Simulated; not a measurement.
# SbPt: a line through a two-coordinate scan

Program: an electronic-structure code. Level of theory: DFT PBE, scalar-relativistic, plane waves, PAW. These are calculated values, not measurements.

### 1 Starting point

The structure is hexagonal, space group P6_3/mmc (No. 194). Conventional cell: a = 4.228 Å, b = 4.228 Å, c = 5.547 Å, α = 90.00°, β = 90.00°, γ = 120.00°. Around Sb (site symmetry -6m2) lie 6 Pt at 2.81 Å. Pt (site symmetry -3m) is surrounded by 2 Pt at 2.77 Å and 6 Sb at 2.81 Å.

As a file:

```
Sb Pt
1.0
     4.22753    0.00000    0.00000
    -2.11377    3.66115    0.00000
     0.00000    0.00000    5.54733
Sb Pt
2 2
Direct
  0.33333 0.66667 0.25000
  0.66667 0.33333 0.75000
  0.00000 0.00000 0.00000
  0.00000 0.00000 0.50000
```

It is the result of an earlier relaxation at this level (volume 21.46 Å³/atom; gap on the mesh: none (metal)).

### 2 The scan

The energy is mapped over volume and a fixed ferromagnetic moment.

- volume per atom: 9 values from 18.89 to 24.04 Å³
- total spin moment of the cell, held fixed: 11 values from 0.0 to 1.0 μB

Nothing else is relaxed (shape and fractional coordinates fixed). Points are written as (first, second).

### 3 The run at (22.75 Å³, 0.0 μB)

Input file input.yaml:

```yaml
crystal:
  lattice:
    - [4.3104606727, 0.0, 0.0]
    - [-2.1552303364, 3.7329684446, 0.0]
    - [0.0, 0.0, 5.6561465349]
  atoms:
    - { symbol: Sb, position: [0.3333333333, 0.6666666667, 0.25] }
    - { symbol: Sb, position: [0.6666666667, 0.3333333333, 0.75] }
    - { symbol: Pt, position: [0.0, 0.0, 0.0] }
    - { symbol: Pt, position: [0.0, 0.0, 0.5] }
basis:
  ecutwfc: 420
kpoints:
  mp_grid: { grid: [12, 12, 8] }
hamiltonian:
  xc: pbe
scf:
  occupations: { method: gaussian, width: 0.15 }
  lower_state_search: "off"
output:
  forces: true
  stress: true
  eigenvalues: true
```

Command:

```sh
$ dft run input.yaml --threads 4 --pin off --max-ram 8192MiB --backend cpu --events-out ev --progress --plain --runs-dir out
```

**Question.** How long does this run take on 4 threads of Arm Neoverse V2, shared host, and how much memory does it need?

About 3.4 s, with a peak of 0.56 GiB.
